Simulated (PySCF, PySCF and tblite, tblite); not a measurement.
# C₂H₇FO₃Si₂: conformers and averaged spectra, part 3 of 3

PySCF and tblite. Atoms count from 0. The steps go on from the part before.

### Step 12. Shieldings, conformer 3: B97-D/pcSseg-1 in benzene

Job settings and geometry (Å):

```
{"job": {"xc": "B97-D", "basis": "pcSseg-1", "solvent": "benzene", "kind": "nmr", "pop": false}, "charge": 0, "multiplicity": 1}
C     -1.396626     1.822085    -0.699822
O     -0.731110     0.667375    -0.199004
C     -1.225643    -0.540567    -0.491413
O     -2.226863    -0.712317    -1.144639
Si    -0.134655    -1.926218     0.266761
O      1.161977    -1.230738     0.942367
Si     2.194745    -0.009523     1.174262
F      2.653969     0.526407    -0.264883
H     -1.713317     2.431509     0.146825
H     -0.693161     2.379612    -1.317933
H     -2.262981     1.516689    -1.290367
H     -0.846209    -2.583123     1.358287
H      0.323011    -2.820532    -0.790360
H      3.361048    -0.612171     1.787542
H      1.531399     1.099501     1.827304
```

Output:

```text
coarse grid: 14104 points
cycle   1  E = -984.3300124872  dE =  1.094e+00  |g| = 1.407e+00  |ddm| = 3.616e+00
cycle   2  E = -982.8753782134  dE =  1.455e+00  |g| = 3.019e+00  |ddm| = 3.298e+00
cycle   3  E = -984.5940747097  dE = -1.719e+00  |g| = 6.091e-01  |ddm| = 2.758e+00
cycle   4  E = -984.6575191340  dE = -6.344e-02  |g| = 2.546e-01  |ddm| = 5.328e-01
cycle   5  E = -984.6685611041  dE = -1.104e-02  |g| = 6.797e-02  |ddm| = 1.878e-01
cycle   6  E = -984.6694047196  dE = -8.436e-04  |g| = 2.687e-02  |ddm| = 6.905e-02
cycle   7  E = -984.6695124544  dE = -1.077e-04  |g| = 8.044e-03  |ddm| = 2.007e-02
cycle   8  E = -984.6695248566  dE = -1.240e-05  |g| = 1.947e-03  |ddm| = 7.276e-03
cycle   9  E = -984.6695254907  dE = -6.342e-07  |g| = 9.548e-04  |ddm| = 1.749e-03
final grid: 129104 points
cycle  10  E = -984.7564619487  dE = -6.150e-05  |g| = 2.373e-02  |ddm| = 3.220e-02
cycle  11  E = -984.7562322355  dE =  2.297e-04  |g| = 4.438e-02  |ddm| = 3.990e-02
cycle  12  E = -984.7565287416  dE = -2.965e-04  |g| = 8.431e-03  |ddm| = 2.930e-02
cycle  13  E = -984.7565406975  dE = -1.196e-05  |g| = 2.792e-03  |ddm| = 6.637e-03
cycle  14  E = -984.7565419796  dE = -1.282e-06  |g| = 6.032e-04  |ddm| = 1.891e-03
cycle  15  E = -984.7565420540  dE = -7.439e-08  |g| = 1.267e-04  |ddm| = 5.333e-04
cycle  16  E = -984.7565420567  dE = -2.759e-09  |g| = 3.405e-05  |ddm| = 1.047e-04
cycle  17  E = -984.7565420569  dE = -2.019e-10  |g| = 3.652e-06  |ddm| = 2.670e-05
converged SCF energy = -984.7565420569

GIAO shielding tensors (ppm)
atom      isotropic    diamagn.    paramagn.     s11        s22        s33       span
  0 C      133.716     244.605    -110.890     89.665    133.894    177.589     87.924
  1 O      105.735     404.913    -299.178    -99.330    173.541    242.995    342.324
  2 C        3.779     255.109    -251.330    -89.904     31.615     69.626    159.530
  3 O     -117.165     402.667    -519.832   -448.476   -219.398    316.378    764.854
  4 Si     403.083     881.159    -478.076    355.216    392.959    461.074    105.859
  5 O      271.731     400.166    -128.435    234.293    255.662    325.237     90.945
  6 Si     382.753     880.429    -497.676    369.714    384.600    393.946     24.232
  7 F      335.085     473.202    -138.117    252.787    352.291    400.176    147.389
  8 H       28.388      29.430      -1.042     23.986     26.679     34.498     10.511
  9 H       28.332      30.123      -1.791     23.727     27.152     34.117     10.390
 10 H       25.909      29.709      -3.800     21.752     25.998     29.977      8.226
 11 H       26.843      28.889      -2.046     23.252     25.433     31.845      8.593
 12 H       26.795      29.231      -2.436     23.165     25.501     31.719      8.553
 13 H       26.876      27.917      -1.041     22.983     24.596     33.049     10.065
 14 H       26.643      31.790      -5.147     23.458     24.918     31.554      8.096
```

Run time: 20 s. Hardware: 1 thread of AMD EPYC 7B13, shared host; peak memory 0.87 GiB.

This run: HOMO -6.29 eV, LUMO -1.48 eV; dipole 2.21 D.

### Step 13. The ensemble: properties at B97-D/pcSseg-1 in benzene

Job settings and geometry (Å):

```
{"job": {"study": "conf", "smiles": "COC(=O)[SiH2]O[SiH2]F", "search": {"seed": 8012, "n_embed": 200, "ff_keep": 26, "window": 2.0, "nmax": 8, "temps": [180, 220, 298.15, 400, 800], "t_ref": 298.15, "order": 0.0005, "w0": 100.0}, "level": {"nmr": {"xc": "B97-D", "basis": "pcSseg-1", "solvent": "benzene"}, "change": "B97-D/pcSseg-1; solvent benzene", "top": 4}, "kind": "conf"}, "charge": 0, "multiplicity": 1}
C     -2.477506    -1.064802     0.795543
O     -1.239332    -0.538022     0.331011
C     -1.272448     0.202337    -0.781751
O     -2.291367     0.431307    -1.388382
Si     0.460362     0.841359    -1.294010
O      1.478608     0.435673    -0.107107
Si     2.754982     0.017592     0.782573
F      4.045012     0.182153    -0.156689
H     -2.827344    -1.849195     0.121300
H     -2.289981    -1.469256     1.786821
H     -3.229891    -0.274600     0.833418
H      0.865815     0.187448    -2.535100
H      0.435918     2.297923    -1.386142
H      2.659746    -1.392072     1.102671
H      2.891852     0.992587     1.845525
```

Output:

```text
conformer  sym    E(xTB)   E(DFT)   G(298.15 K)  weight  dipole/D
    1     C1      0.450    0.433    0.000   0.5486    2.660
    2     C1      0.483    0.598    0.355   0.3012    2.558
    3     C1      0.358    0.000    0.767   0.1502    2.209

mean shielding (ppm) by class
class atoms           180 K      220 K   298.15 K      400 K      800 K
  0 C  0            130.415    130.335    130.269    130.244    130.261
  1 O  1            102.334    102.279    102.247    102.252    102.326
  2 C  2              2.192      2.155      2.126      2.116      2.128
  3 O  3           -128.071   -128.285   -128.436   -128.461   -128.302
  4 Si 4            406.523    406.633    406.737    406.791    406.827
  5 O  5             272.52    272.573    272.634    272.678    272.743
  6 Si 6            384.056    384.102    384.147    384.173    384.196
  7 F  7            332.443    332.354    332.268     332.22    332.183
  8 H  8,9,10        27.675     27.679     27.682     27.683     27.683
  9 H  11,12         26.805     26.804     26.803     26.803     26.802
 10 H  13,14         26.781     26.781     26.782     26.782     26.781
```

It took 60 s on 1 thread of AMD EPYC 7B13, shared host. This counts the runs that the step sums up.

Against the first level, at 298 K (shieldings, ppm; largest changes first):

```
   atoms  WP04/pcSseg-1 in dichloromethane  B97-D/pcSseg-1 in benzene  change
      F7                             353.1                      332.3   -20.8
      C2                             -17.2                        2.1   +19.3
      C0                             120.9                      130.3    +9.4
      O5                             280.9                      272.6    -8.3
      O3                            -136.0                     -128.4    +7.6
      O1                              95.7                      102.2    +6.5
     Si4                             400.6                      406.7    +6.1
     Si6                             386.8                      384.1    -2.7
H13, H14                             27.65                      26.78   -0.87
H11, H12                             27.64                      26.80   -0.84
```

Weights: from B3LYP/def2-SVP in dichloromethane energies 1: 45 %, 2: 28 %, 3: 27 %; from B97-D/pcSseg-1 in benzene energies 1: 55 %, 2: 30 %, 3: 15 % (with a dispersion term where the level has one and the same thermal terms, so they don't follow from the SCF energies alone). Times: 2.1 min and 60 s.

### Step 14. Results

What follows sums up all 3 parts.

| quantity | value |
| --- | --- |
| conformers | 3; the first in weight is no. 1 (C1), 45 % at 298 K |
| root-mean-square dipole | 2.56 D |
| averaged ¹³C shifts (WP04/pcSseg-1 in dichloromethane) | 193.0, 54.9 ppm |
| averaged ¹H shifts (WP04/pcSseg-1 in dichloromethane) | 4.34, 4.33, 4.13 ppm |
| averaged ²⁹Si shifts (WP04/pcSseg-1 in dichloromethane) | -52.6, -66.4 ppm |

**Reading.** Conformer 1 leads with 45 % at 298 K, and its share goes from 34 % at 180 K to 50 % at 800 K. It is not the lowest in DFT energy (no. 3 is): thermal terms favour it. Among conformers over 5 %, C0 differs by 4.3 ppm, while the average moves by 1.0 ppm from 180 to 800 K. Between WP04/pcSseg-1 in dichloromethane and B97-D/pcSseg-1 in benzene, F7 changes most, by 20.8 ppm of raw shielding; the energies behind both averages, dispersion terms included where typed, rank the same conformer first.
